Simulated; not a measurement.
# Ga2S3: one candidate structure, part 2 of 2

Where does Ga2S3 go from the start given, Ga3Ni2 type (P-3m1, No. 164)?

DFT PBE, scalar-relativistic, plane waves, PAW. Earlier steps stand in the parts before.

### 4 The relaxation

File input.yaml:

```yaml
crystal:
  lattice:
    - [4.5615217505, 0.0, 0.0]
    - [-2.2807608753, 3.9503937159, 0.0]
    - [0.0, 0.0, 5.2135514567]
  atoms:
    - { symbol: Ga, position: [0.3333333333, 0.6666666667, 0.2283051148] }
    - { symbol: Ga, position: [0.6666666667, 0.3333333333, 0.7716948852] }
    - { symbol: S, position: [0.0, 0.0, 0.0] }
    - { symbol: S, position: [0.3333333333, 0.6666666667, 0.7345474492] }
    - { symbol: S, position: [0.6666666667, 0.3333333333, 0.2654525508] }
basis:
  ecutwfc: 420
kpoints:
  mp_grid: { grid: [12, 12, 8] }
hamiltonian:
  xc: pbe
scf:
  occupations: { method: gaussian, width: 0.1 }
output:
  forces: true
  stress: true
  eigenvalues: true
  write_density: true
  write_potential: true
  elf: true
  volumetric_format: npy
relax:
  adjacent_minimum: "off"
  f_tol: 0.01
  max_steps: 80
  cell: { stress_tol: 0.05 }
```

On the command line:

```
> dft run input.yaml --threads 1 --pin off --max-ram 2560MiB --backend cpu --events-out ev --progress --plain --runs-dir out
```

The log of the run:

```text
Warning: RAYON_NUM_THREADS=1 ignored (pool sized by the plan → 1); use --threads N
[... 9 set-up lines as earlier in the session ...]
Crystal: 5 atoms, lattice volume = 93.947 Å³
Basis set: ecut = 420 eV, 1847 PW (Γ), exchange–correlation on 64×64×72 points (8 copies of the dense FFT grid, shifted against one another)
Bands: 27, of which v1, the nominal top of the filled ones, is band 22 counted from 1 (21 counted from 0)
[... 1 set-up line as earlier in the session ...]
Space group: P-3m1 (ITA 164), of the structure as read, at distance tolerance 4.5e-5 Å
k-points: 131 of 1152
[... 8 set-up lines as earlier in the session ...]
SCF iter   1: F=—  HF=-10271.818568 eV  |F-HF|=—  |Δ(HF+E_count)|=         —  Δρ=4.58e-3  dr2=1.90e-2  ethr=1.77e-3  ⟨swp⟩=5.4  Hψ=15297  notcnv=0
preconditioner: auto → LDOS  [metal: Δε(μ)=0.002 eV  Ē_g=12.879 eV  σ=0.100 eV  W_gap=0.01  n_scr=20 (ndim 8)  ℏωp=25.4 eV  f_vac=0.038  D(μ)=3.97/eV (n_scr^D=28)  β→1.0]
SCF iter   2: F=—  HF=-10271.814969 eV  |F-HF|=—  |Δ(HF+E_count)|=   3.60e-3  Δρ=2.18e-3  dr2=4.21e-3  ethr=4.32e-5  ⟨swp⟩=2.3  Hψ=7367  notcnv=0  defer=5
SCF iter   3: F=—  HF=-10271.814196 eV  |F-HF|=—  |Δ(HF+E_count)|=   7.72e-4  Δρ=7.83e-4  dr2=1.05e-3  ethr=9.57e-6  ⟨swp⟩=2.0  Hψ=6385  notcnv=0  defer=5
SCF iter   4: F=—  HF=-10271.813807 eV  |F-HF|=—  |Δ(HF+E_count)|=   3.89e-4  Δρ=3.65e-4  dr2=2.57e-4  ethr=2.38e-6  ⟨swp⟩=2.0  Hψ=6227  notcnv=0  defer=5
SCF iter   5: F=—  HF=-10271.813775 eV  |F-HF|=—  |Δ(HF+E_count)|=   3.22e-5  Δρ=1.67e-4  dr2=7.74e-5  ethr=5.84e-7  ⟨swp⟩=1.8  Hψ=4459  notcnv=0  defer=5
SCF iter   6: F=—  HF=-10271.813732 eV  |F-HF|=—  |Δ(HF+E_count)|=   4.30e-5  Δρ=7.35e-5  dr2=1.02e-5  ethr=1.76e-7  ⟨swp⟩=2.3  Hψ=4975  notcnv=0  defer=5
SCF iter   7: F=—  HF=-10271.813729 eV  |F-HF|=—  |Δ(HF+E_count)|=   3.17e-6  Δρ=1.55e-5  dr2=2.50e-7  ethr=2.32e-8  ⟨swp⟩=3.0  Hψ=6467  notcnv=0  defer=5
SCF iter   8: F=-10271.813729 eV  HF=-10271.813729 eV  |F-HF|=3.81e-9  |Δ(HF+E_count)|=   5.87e-8  Δρ=2.87e-6  dr2=6.33e-9  ethr=2.27e-10  ⟨swp⟩=10.3  Hψ=25299  notcnv=0
SCF 1 converged in 8 iterations: F = -10271.813729 eV  dr2 = 6.33e-9
relax step   1: F+E_penalty+E_count = -10271.81372865 eV  Δ(F+E_penalty+E_count) = +0.000e0 eV  max|allowed force component| = 7.223e-2 eV/Å  Δτ_max = 0.0000 Å  P = +0.015 GPa  Ω = 93.947 Å³  (8 SCF iters, dr2 threshold 1.00e-7 eV, accepted)
Crystal: 5 atoms, lattice volume = 94.056 Å³
Basis set: ecut = 420 eV, 1823 PW (Γ), exchange–correlation on 64×64×72 points (8 copies of the dense FFT grid, shifted against one another)
[... 2 set-up lines as earlier in the session ...]
iter 1 solved again at ethr=1.42e-6 eV; its pass at ethr=3.10e-3 eV (dr2=6.26e-4 eV) is discarded
SCF iter   1: F=—  HF=-10271.815029 eV  |F-HF|=—  |Δ(HF+E_count)|=         —  Δρ=9.22e-4  dr2=6.18e-4  ethr=1.42e-6  ⟨swp⟩=2.0  Hψ=15658  notcnv=0
preconditioner: auto → LDOS  [metal: Δε(μ)=0.003 eV  Ē_g=12.844 eV  σ=0.100 eV  W_gap=0.01  n_scr=20 (ndim 8)  ℏωp=25.4 eV  f_vac=0.040  D(μ)=4.00/eV (n_scr^D=28)  β→1.0]
SCF iter   2: F=—  HF=-10271.814967 eV  |F-HF|=—  |Δ(HF+E_count)|=   6.25e-5  Δρ=3.98e-4  dr2=2.72e-4  ethr=1.40e-6  ⟨swp⟩=2.0  Hψ=6447  notcnv=0
SCF iter   3: F=—  HF=-10271.814866 eV  |F-HF|=—  |Δ(HF+E_count)|=   1.01e-4  Δρ=1.05e-4  dr2=2.74e-5  ethr=6.19e-7  ⟨swp⟩=2.7  Hψ=6458  notcnv=0
SCF iter   4: F=—  HF=-10271.814860 eV  |F-HF|=—  |Δ(HF+E_count)|=   5.33e-6  Δρ=2.79e-5  dr2=2.16e-6  ethr=6.23e-8  ⟨swp⟩=2.0  Hψ=4657  notcnv=0
SCF iter   5: F=—  HF=-10271.814860 eV  |F-HF|=—  |Δ(HF+E_count)|=   1.99e-7  Δρ=1.24e-5  dr2=3.59e-7  ethr=4.91e-9  ⟨swp⟩=2.4  Hψ=6459  notcnv=0
SCF iter   6: F=-10271.814860 eV  HF=-10271.814860 eV  |F-HF|=1.04e-7  |Δ(HF+E_count)|=   5.05e-8  Δρ=7.32e-6  dr2=8.95e-8  ethr=7.41e-10  ⟨swp⟩=8.3  Hψ=22981  notcnv=0
SCF 2 converged in 6 iterations: F = -10271.814860 eV  dr2 = 8.95e-8
relax step   2: F+E_penalty+E_count = -10271.81486004 eV  Δ(F+E_penalty+E_count) = -1.131e-3 eV  max|allowed force component| = 3.227e-2 eV/Å  Δτ_max = 0.0137 Å  P = -0.003 GPa  Ω = 94.056 Å³  energy of the carried Pulay correction = -2.068e-5 eV  (6 SCF iters, dr2 threshold 3.26e-7 eV, accepted)
Crystal: 5 atoms, lattice volume = 94.124 Å³
iter 1 solved again at ethr=1.01e-6 eV; its pass at ethr=3.10e-3 eV (dr2=4.44e-4 eV) is discarded
SCF iter   1: F=—  HF=-10271.815897 eV  |F-HF|=—  |Δ(HF+E_count)|=         —  Δρ=8.15e-4  dr2=4.31e-4  ethr=1.01e-6  ⟨swp⟩=2.1  Hψ=17540  notcnv=0
preconditioner: auto → LDOS  [metal: Δε(μ)=0.003 eV  Ē_g=12.846 eV  σ=0.100 eV  W_gap=0.02  n_scr=22 (ndim 8)  ℏωp=25.4 eV  f_vac=0.040  D(μ)=3.96/eV (n_scr^D=28)  β→1.0]
SCF iter   2: F=—  HF=-10271.815897 eV  |F-HF|=—  |Δ(HF+E_count)|=   5.47e-7  Δρ=3.75e-4  dr2=2.66e-4  ethr=9.80e-7  ⟨swp⟩=2.0  Hψ=6453  notcnv=0
SCF iter   3: F=—  HF=-10271.815822 eV  |F-HF|=—  |Δ(HF+E_count)|=   7.46e-5  Δρ=1.01e-4  dr2=2.34e-5  ethr=6.04e-7  ⟨swp⟩=2.6  Hψ=6427  notcnv=0
SCF iter   4: F=—  HF=-10271.815799 eV  |F-HF|=—  |Δ(HF+E_count)|=   2.34e-5  Δρ=4.14e-5  dr2=4.05e-6  ethr=5.32e-8  ⟨swp⟩=2.0  Hψ=4536  notcnv=0
SCF iter   5: F=—  HF=-10271.815798 eV  |F-HF|=—  |Δ(HF+E_count)|=   4.93e-7  Δρ=2.02e-5  dr2=8.90e-7  ethr=9.22e-9  ⟨swp⟩=2.0  Hψ=6451  notcnv=0
SCF iter   6: F=—  HF=-10271.815798 eV  |F-HF|=—  |Δ(HF+E_count)|=   1.48e-7  Δρ=1.11e-5  dr2=1.62e-7  ethr=2.02e-9  ⟨swp⟩=2.0  Hψ=6421  notcnv=0
SCF iter   7: F=-10271.815798 eV  HF=-10271.815798 eV  |F-HF|=1.34e-9  |Δ(HF+E_count)|=   8.13e-8  Δρ=2.77e-6  dr2=6.87e-9  ethr=1.80e-10  ⟨swp⟩=7.7  Hψ=21825  notcnv=0
SCF 3 converged in 7 iterations: F = -10271.815798 eV  dr2 = 6.87e-9
relax step   3: F+E_penalty+E_count = -10271.81579810 eV  Δ(F+E_penalty+E_count) = -9.381e-4 eV  max|allowed force component| = 1.738e-2 eV/Å  Δτ_max = 0.0082 Å  P = +0.041 GPa  Ω = 94.124 Å³  energy of the carried Pulay correction = -3.371e-5 eV  (7 SCF iters, dr2 threshold 7.92e-8 eV, accepted)
Crystal: 5 atoms, lattice volume = 94.456 Å³
iter 1 solved again at ethr=1.86e-6 eV; its pass at ethr=3.10e-3 eV (dr2=8.19e-4 eV) is discarded
SCF iter   1: F=—  HF=-10271.816275 eV  |F-HF|=—  |Δ(HF+E_count)|=         —  Δρ=1.16e-3  dr2=8.20e-4  ethr=1.86e-6  ⟨swp⟩=2.0  Hψ=17568  notcnv=0
preconditioner: auto → LDOS  [metal: Δε(μ)=0.000 eV  Ē_g=12.832 eV  σ=0.100 eV  W_gap=0.00  n_scr=22 (ndim 8)  ℏωp=25.3 eV  f_vac=0.041  D(μ)=3.89/eV (n_scr^D=22)  β→1.0]
SCF iter   2: F=—  HF=-10271.816271 eV  |F-HF|=—  |Δ(HF+E_count)|=   4.18e-6  Δρ=5.55e-4  dr2=5.74e-4  ethr=1.86e-6  ⟨swp⟩=2.0  Hψ=6453  notcnv=0
SCF iter   3: F=—  HF=-10271.816107 eV  |F-HF|=—  |Δ(HF+E_count)|=   1.64e-4  Δρ=1.27e-4  dr2=3.63e-5  ethr=1.30e-6  ⟨swp⟩=2.8  Hψ=6515  notcnv=0
SCF iter   4: F=—  HF=-10271.816088 eV  |F-HF|=—  |Δ(HF+E_count)|=   1.90e-5  Δρ=5.38e-5  dr2=7.10e-6  ethr=8.25e-8  ⟨swp⟩=2.0  Hψ=4392  notcnv=0
SCF iter   5: F=—  HF=-10271.816087 eV  |F-HF|=—  |Δ(HF+E_count)|=   1.02e-6  Δρ=2.28e-5  dr2=1.36e-6  ethr=1.61e-8  ⟨swp⟩=1.2  Hψ=3580  notcnv=0
SCF iter   6: F=-10271.816087 eV  HF=-10271.816087 eV  |F-HF|=2.40e-8  |Δ(HF+E_count)|=   2.63e-7  Δρ=4.97e-6  dr2=3.32e-8  ethr=1.36e-10  ⟨swp⟩=7.1  Hψ=23920  notcnv=0
SCF 4 converged in 6 iterations: F = -10271.816087 eV  dr2 = 3.32e-8
relax step   4: F+E_penalty+E_count = -10271.81608668 eV  Δ(F+E_penalty+E_count) = -2.886e-4 eV  max|allowed force component| = 3.613e-3 eV/Å  Δτ_max = 0.0096 Å  P = -0.095 GPa  Ω = 94.456 Å³  energy of the carried Pulay correction = -9.666e-5 eV  (6 SCF iters, dr2 threshold 5.99e-8 eV, accepted)
Crystal: 5 atoms, lattice volume = 94.227 Å³
iter 1 solved again at ethr=2.19e-7 eV; its pass at ethr=3.10e-3 eV (dr2=9.62e-5 eV) is discarded
SCF iter   1: F=—  HF=-10271.816173 eV  |F-HF|=—  |Δ(HF+E_count)|=         —  Δρ=3.28e-4  dr2=9.49e-5  ethr=2.19e-7  ⟨swp⟩=2.0  Hψ=17166  notcnv=0
preconditioner: auto → LDOS  [metal: Δε(μ)=0.001 eV  Ē_g=12.842 eV  σ=0.100 eV  W_gap=0.01  n_scr=22 (ndim 8)  ℏωp=25.4 eV  f_vac=0.041  D(μ)=3.86/eV (n_scr^D=22)  β→1.0]
SCF iter   2: F=—  HF=-10271.816155 eV  |F-HF|=—  |Δ(HF+E_count)|=   1.76e-5  Δρ=1.78e-4  dr2=5.52e-5  ethr=2.16e-7  ⟨swp⟩=2.0  Hψ=6450  notcnv=0
SCF iter   3: F=—  HF=-10271.816140 eV  |F-HF|=—  |Δ(HF+E_count)|=   1.54e-5  Δρ=4.60e-5  dr2=5.35e-6  ethr=1.25e-7  ⟨swp⟩=2.0  Hψ=6425  notcnv=0
SCF iter   4: F=—  HF=-10271.816136 eV  |F-HF|=—  |Δ(HF+E_count)|=   3.96e-6  Δρ=2.18e-5  dr2=1.17e-6  ethr=1.22e-8  ⟨swp⟩=2.8  Hψ=6666  notcnv=0
SCF iter   5: F=—  HF=-10271.816136 eV  |F-HF|=—  |Δ(HF+E_count)|=   1.23e-7  Δρ=1.21e-5  dr2=2.16e-7  ethr=2.65e-9  ⟨swp⟩=2.0  Hψ=5827  notcnv=0
SCF iter   6: F=—  HF=-10271.816136 eV  |F-HF|=—  |Δ(HF+E_count)|=   8.63e-8  Δρ=3.91e-6  dr2=3.24e-8  ethr=4.91e-10  ⟨swp⟩=2.1  Hψ=6368  notcnv=0
SCF iter   7: F=-10271.816136 eV  HF=-10271.816136 eV  |F-HF|=1.64e-10  |Δ(HF+E_count)|=   5.56e-9  Δρ=1.11e-6  dr2=1.55e-9  ethr=6.16e-11  ⟨swp⟩=7.1  Hψ=19895  notcnv=0
SCF 5 converged in 7 iterations: F = -10271.816136 eV  dr2 = 1.55e-9
relax step   5: F+E_penalty+E_count = -10271.81613575 eV  Δ(F+E_penalty+E_count) = -4.908e-5 eV  max|allowed force component| = 4.405e-3 eV/Å  Δτ_max = 0.0024 Å  P = +0.083 GPa  Ω = 94.227 Å³  energy of the carried Pulay correction = -5.320e-5 eV  (7 SCF iters, dr2 threshold 2.71e-8 eV, accepted)
Crystal: 5 atoms, lattice volume = 94.324 Å³
iter 1 solved again at ethr=6.21e-8 eV; its pass at ethr=3.10e-3 eV (dr2=2.73e-5 eV) is discarded
SCF iter   1: F=—  HF=-10271.816177 eV  |F-HF|=—  |Δ(HF+E_count)|=         —  Δρ=1.80e-4  dr2=2.72e-5  ethr=6.21e-8  ⟨swp⟩=2.0  Hψ=17146  notcnv=0
preconditioner: auto → LDOS  [metal: Δε(μ)=0.002 eV  Ē_g=12.837 eV  σ=0.100 eV  W_gap=0.01  n_scr=22 (ndim 8)  ℏωp=25.4 eV  f_vac=0.041  D(μ)=3.88/eV (n_scr^D=22)  β→1.0]
SCF iter   2: F=—  HF=-10271.816163 eV  |F-HF|=—  |Δ(HF+E_count)|=   1.39e-5  Δρ=9.67e-5  dr2=1.67e-5  ethr=6.19e-8  ⟨swp⟩=2.0  Hψ=6453  notcnv=0
SCF iter   3: F=—  HF=-10271.816156 eV  |F-HF|=—  |Δ(HF+E_count)|=   7.31e-6  Δρ=2.39e-5  dr2=1.44e-6  ethr=3.80e-8  ⟨swp⟩=2.3  Hψ=6294  notcnv=0
SCF iter   4: F=—  HF=-10271.816156 eV  |F-HF|=—  |Δ(HF+E_count)|=   1.73e-7  Δρ=1.13e-5  dr2=3.07e-7  ethr=3.27e-9  ⟨swp⟩=2.8  Hψ=6594  notcnv=0
SCF iter   5: F=—  HF=-10271.816156 eV  |F-HF|=—  |Δ(HF+E_count)|=   3.25e-8  Δρ=6.23e-6  dr2=5.84e-8  ethr=6.97e-10  ⟨swp⟩=2.0  Hψ=5455  notcnv=0
SCF iter   6: F=-10271.816156 eV  HF=-10271.816156 eV  |F-HF|=9.59e-9  |Δ(HF+E_count)|=   2.20e-8  Δρ=2.21e-6  dr2=9.63e-9  ethr=4.95e-11  ⟨swp⟩=7.3  Hψ=21621  notcnv=0
SCF 6 converged in 6 iterations: F = -10271.816156 eV  dr2 = 9.63e-9
relax step   6: F+E_penalty+E_count = -10271.81615589 eV  Δ(F+E_penalty+E_count) = -2.014e-5 eV  max|allowed force component| = 3.158e-4 eV/Å  Δτ_max = 0.0013 Å  P = +0.001 GPa  Ω = 94.324 Å³  energy of the carried Pulay correction = -7.154e-5 eV  (6 SCF iters, dr2 threshold 2.18e-8 eV, accepted)
[... 1 set-up line as earlier in the session ...]
iter 1 solved again at ethr=9.87e-8 eV; its pass at ethr=3.10e-3 eV (dr2=4.34e-5 eV) is discarded
SCF iter   1: F=—  HF=-10271.815989 eV  |F-HF|=—  |Δ(HF+E_count)|=         —  Δρ=1.23e-4  dr2=3.19e-7  ethr=9.87e-8  ⟨swp⟩=3.2  Hψ=25454  notcnv=0
preconditioner: auto → LDOS  [metal: Δε(μ)=0.002 eV  Ē_g=12.838 eV  σ=0.100 eV  W_gap=0.01  n_scr=22 (ndim 8)  ℏωp=25.4 eV  f_vac=0.040  D(μ)=3.88/eV (n_scr^D=22)  β→1.0]
SCF iter   2: F=—  HF=-10271.816229 eV  |F-HF|=—  |Δ(HF+E_count)|=   2.41e-4  Δρ=2.80e-6  dr2=6.69e-9  ethr=7.24e-10  ⟨swp⟩=2.0  Hψ=6123  notcnv=0
SCF iter   3: F=—  HF=-10271.816229 eV  |F-HF|=—  |Δ(HF+E_count)|=   5.66e-9  Δρ=2.46e-6  dr2=4.86e-9  ethr=1.52e-11  ⟨swp⟩=2.0  Hψ=6451  notcnv=0
SCF iter   4: F=—  HF=-10271.816229 eV  |F-HF|=—  |Δ(HF+E_count)|=   3.89e-9  Δρ=6.45e-7  dr2=5.27e-10  ethr=1.10e-11  ⟨swp⟩=2.0  Hψ=6428  notcnv=0
SCF iter   5: F=—  HF=-10271.816229 eV  |F-HF|=—  |Δ(HF+E_count)|=  1.46e-10  Δρ=2.34e-7  dr2=1.05e-10  ethr=1.20e-12  ⟨swp⟩=2.1  Hψ=6280  notcnv=0
SCF iter   6: F=-10271.816229 eV  HF=-10271.816229 eV  |F-HF|=2.00e-11  |Δ(HF+E_count)|=  2.36e-11  Δρ=1.07e-7  dr2=2.95e-11  ethr=1.00e-12  ⟨swp⟩=6.1  Hψ=16941  notcnv=0
SCF 7 converged in 6 iterations: F = -10271.816229 eV  dr2 = 2.95e-11
relax step   7: F+E_penalty+E_count = -10271.81622916 eV  Δ(F+E_penalty+E_count) = -7.326e-5 eV  max|allowed force component| = 2.928e-4 eV/Å  Δτ_max = 0.0000 Å  P = +0.001 GPa  Ω = 94.324 Å³  stress off target by 1.53e-3 GPa  SCF on the basis re-selected at this cell (its energy is not comparable with the rows above)  (6 SCF iters)
basis re-selected at this cell: Δ(F+E_penalty+E_count) = -7.326e-5 eV, ΔP = -0.000 GPa vs the last step (what re-selecting the basis moved, of the pressure what is left beyond the Pulay correction that the steps carried, after the strain that the cell walked since its last selection, with what the two solves' SCF thresholds leave and, on support functions, any second-order correction that the steps lacked; it is no measure of the basis error at this ecutwfc). This SCF's stress stands 1.53e-3 GPa from its target on what of the cell is left free (relax.cell.stress_tol is 5.00e-2 GPa) and its largest allowed force component is 2.93e-4 eV/Å (relax.f_tol is 1.00e-2 eV/Å): within both
SCF converged after 6 iterations
Free energy (F): -10271.816229 eV
Harris-Foulkes:  -10271.816229 eV  (|F-HF|=2.00e-11)
Internal energy: -10271.796811 eV  (E = F + TS)
E sigma→0 (E₀):  -10271.806520 eV
Entropy (-TS):   -0.019418 eV (-3.884 meV/atom)
Fermi energy:    7.779772 eV
--- Per-component energies (eV) ---
  E_band       = -92.303059
  E_kinetic    = 545.834696
  E_local      = -4445.190279  (includes V_loc(G=0)·N_el)
  E_nonlocal   = 938.284113
  E_hartree    = 2042.087078
  E_xc         = -426.352588
  E_vxc        = -374.122553  (∫ρ·V_xc dr)
  E_paw        = -5780.518081  (= ΣΔE_a)
  E_vpaw       = -841.282931  (= ΣTr[D̂ρ^β])
  E_aug_tail   = -0.000231  (compensation charges beyond the density's cutoff)
  E_ewald      = -3145.941520
  E_smearing   = -0.019418  (= −TS)
  E_closure    = 0.000000  (closes the sum)
  Σ components = -10271.816229   (vs F -10271.816229, Δ=0.00e0)
--- Forces (eV/Å), atoms counted from 1 ---
  atom   1  Ga    -0.00000000     0.00000000     0.00029275
  atom   2  Ga     0.00000000    -0.00000000    -0.00029275
  atom   3  S      0.00000000    -0.00000000     0.00000000
  atom   4  S     -0.00000000     0.00000000    -0.00002461
  atom   5  S      0.00000000    -0.00000000     0.00002461
  max |Σ_I F_I| component: 3.70e-17 eV/Å
--- Stress (GPa, compression-positive) ---
        0.001534      -0.000000      -0.000000
       -0.000000       0.001534       0.000000
       -0.000000      -0.000000      -0.000853
  P = ⅓ Tr σ = 0.0007 GPa (0.007 kbar)
--- Band table (eV; the first three rows and the last of 131) ---
  k-point 0: bands = ["-7.2995", "-7.1205", "-7.0400", "-7.0400", "-7.0371", "-7.0371", "-7.0212", "-7.0212", "-7.0070", "-6.9837", "-6.9837", "-4.3571", "-3.2281", "2.6443", "3.2326", "3.7971", "3.7971", "4.1980", "4.1980", "5.4014", "6.0971", "6.4680", "6.4680", "7.7407", "11.2284", "11.2284", "12.7912"]
  k-point 1: bands = ["-7.2885", "-7.0694", "-7.0450", "-7.0450", "-7.0363", "-7.0363", "-7.0178", "-7.0178", "-7.0104", "-6.9834", "-6.9834", "-4.5302", "-3.1507", "2.4556", "3.6610", "3.8441", "3.8441", "4.2193", "4.2193", "4.7257", "6.3513", "6.3513", "6.8060", "7.8477", "10.9200", "10.9200", "13.1032"]
  k-point 2: bands = ["-7.2558", "-7.0525", "-7.0507", "-7.0507", "-7.0394", "-7.0394", "-7.0103", "-7.0103", "-6.9830", "-6.9830", "-6.8954", "-4.9121", "-3.0204", "2.3283", "3.9321", "3.9650", "3.9650", "4.2840", "4.2840", "4.4353", "6.0587", "6.0587", "7.3630", "8.5081", "10.4238", "10.4238", "12.8375"]
  k-point 130: bands = ["-7.1091", "-7.1091", "-7.0692", "-7.0574", "-7.0574", "-7.0274", "-7.0192", "-7.0154", "-7.0154", "-6.9922", "-5.1368", "-5.1368", "-4.3843", "0.0063", "0.0063", "2.6530", "4.8467", "5.8258", "5.8258", "6.4781", "6.4781", "7.5256", "9.7293", "9.7293", "11.1329", "11.1329", "13.0694"]
--- Relaxed structure (6 steps of the walk, 6 accepted, 1 SCFs on fresh bases) ---
  F+E_penalty+E_count = -10271.81622916 eV   max|allowed force component| = 2.928e-4 eV/Å   (the final SCF, on the basis selected at the relaxed cell)
  cell:  # Å, volume = 94.3237 Å³
    - [4.550640272222228, 2.8798554849551362e-11, 3.759588875120482e-18]
    - [-2.275320136136054, 3.9409700792145834, -2.8196916563386444e-18]
    - [4.296989278684574e-18, -1.2404339583450039e-18, 5.259506854798358]
  atoms:
    - { symbol: Ga, position: [0.3333333333333333, 0.6666666666666666, 0.2264178658170456] }
    - { symbol: Ga, position: [0.6666666666666666, 0.33333333333333337, 0.7735821341829544] }
    - { symbol: S, position: [1.5528136740382103e-34, 2.2598982280477846e-36, 1.0397923387638025e-21] }
    - { symbol: S, position: [0.3333333333333333, 0.6666666666666666, 0.7393839076812988] }
    - { symbol: S, position: [0.6666666666666666, 0.33333333333333337, 0.2606160923187013] }
```

Run time: 5.4 min. Hardware: 1 thread of AMD EPYC (Zen 3), shared host; peak memory 0.57 GiB.

Step by step:

| step | E - E(step 1) (eV/cell) | largest force component (eV/Å) | pressure (GPa) | volume (Å³) |
| --- | --- | --- | --- | --- |
| 1 | 0.0000 | 0.0722 | 0.01 | 93.95 |
| 2 | -0.0011 | 0.0323 | 0.00 | 94.06 |
| 3 | -0.0021 | 0.0174 | 0.04 | 94.12 |
| 4 | -0.0024 | 0.0036 | -0.09 | 94.46 |
| 5 | -0.0024 | 0.0044 | 0.08 | 94.23 |
| 6 | -0.0024 | 0.0003 | 0.00 | 94.32 |
| 7 | -0.0025 | 0.0003 | 0.00 | 94.32 |

Step 1 is the start. Step 7 repeats the geometry before it on a plane-wave basis chosen anew for that cell, so its energy need not be comparable with the rows above.

|  | before | after | change |
| --- | --- | --- | --- |
| a (Å) | 4.562 | 4.551 | -0.2 % |
| b (Å) | 4.562 | 4.551 | -0.2 % |
| c (Å) | 5.214 | 5.260 | +0.9 % |
| volume (Å³/atom) | 18.79 | 18.86 | +0.4 % |
| shortest distance (Å) | 2.574 | 2.562 | -0.5 % |
| space group (0.01 Å) | P-3m1 | P-3m1 | same |

The run keeps the 12 symmetry operations of the start, so it could not have lowered the symmetry.

Density in a lattice plane of the grid's cell (edges 4.55 and 5.26 Å, at 0.333 of the third edge), which holds Ga and S.

Ten even steps from '0' (0.04 e/Å³) to '9' (34.80 e/Å³):
```
00000000000000000000
00000000000000000000
00000000000012200000
00000000000049820000
00000000000149820000
00000000000012200000
00000000000000000000
00000000000000000000
00000000000000000000
00000000000000000000
00000000000000000000
00000000000000000000
00000000000000000000
00000000000000000000
00000000000000000000
00000000000000000000
00000000000000000000
00000000000000000000
00000000000000000000
00000000000000000000
```
Columns run along the first of these edges and rows up along the second, over one cell in 20 and 20 even steps from the bottom left corner. Atoms in the plane (fractional): Ga at (0.67, 0.77), S at (0.67, 0.26).

ELF in the same plane.

Values, 12 rows by 10 columns:
```
0.15 0.21 0.22 0.16 0.14 0.20 0.23 0.23 0.22 0.16
0.19 0.18 0.18 0.18 0.22 0.23 0.07 0.05 0.19 0.22
0.27 0.29 0.30 0.29 0.27 0.23 0.04 0.08 0.17 0.25
0.26 0.34 0.36 0.30 0.27 0.26 0.19 0.15 0.26 0.25
0.12 0.20 0.22 0.15 0.14 0.23 0.26 0.26 0.24 0.16
0.05 0.06 0.07 0.05 0.09 0.31 0.53 0.56 0.40 0.14
0.12 0.08 0.08 0.09 0.32 0.71 0.85 0.86 0.78 0.47
0.26 0.16 0.16 0.20 0.58 0.84 0.65 0.50 0.83 0.71
0.27 0.19 0.19 0.22 0.58 0.83 0.27 0.07 0.76 0.72
0.19 0.22 0.23 0.18 0.37 0.78 0.74 0.68 0.81 0.53
0.15 0.31 0.34 0.19 0.15 0.52 0.81 0.84 0.65 0.23
0.17 0.33 0.35 0.21 0.10 0.22 0.39 0.41 0.29 0.12
```
Columns run along the first of these edges and rows up along the second, over one cell in 10 and 12 even steps from the bottom left corner. Atoms in the plane (fractional): Ga at (0.67, 0.77), S at (0.67, 0.26).

Both are smooth fields of the valence electrons: close to the nuclei they are not physical.

Outside the cores ELF peaks at 0.89 in the shell around S, 0.8 Å from S.

### 5 Results

This closing draws on all 2 parts. Changes of volume or cell count from the first structure of part 1.

Formation energies count from the elements, computed with the same settings in runs not shown here.

| quantity | value |
| --- | --- |
| cell | a = 4.551 Å, b = 4.551 Å, c = 5.260 Å, α = 90.00°, β = 90.00°, γ = 120.00° |
| space group | P-3m1 (No. 164) |
| volume | 18.86 Å³/atom |
| gap on the mesh | none (metal) |
| formation energy from the elements | +0.082 eV/atom |

The space group stayed P-3m1, and from the first guess the volume went from 21.46 to 18.86 Å³/atom. The formation energy of +0.08 eV/atom is positive, so the elements lie lower than this structure; another structure of the compound can lie lower. Spin polarisation is off in the runs that give these values; a magnetic solution could lie lower.
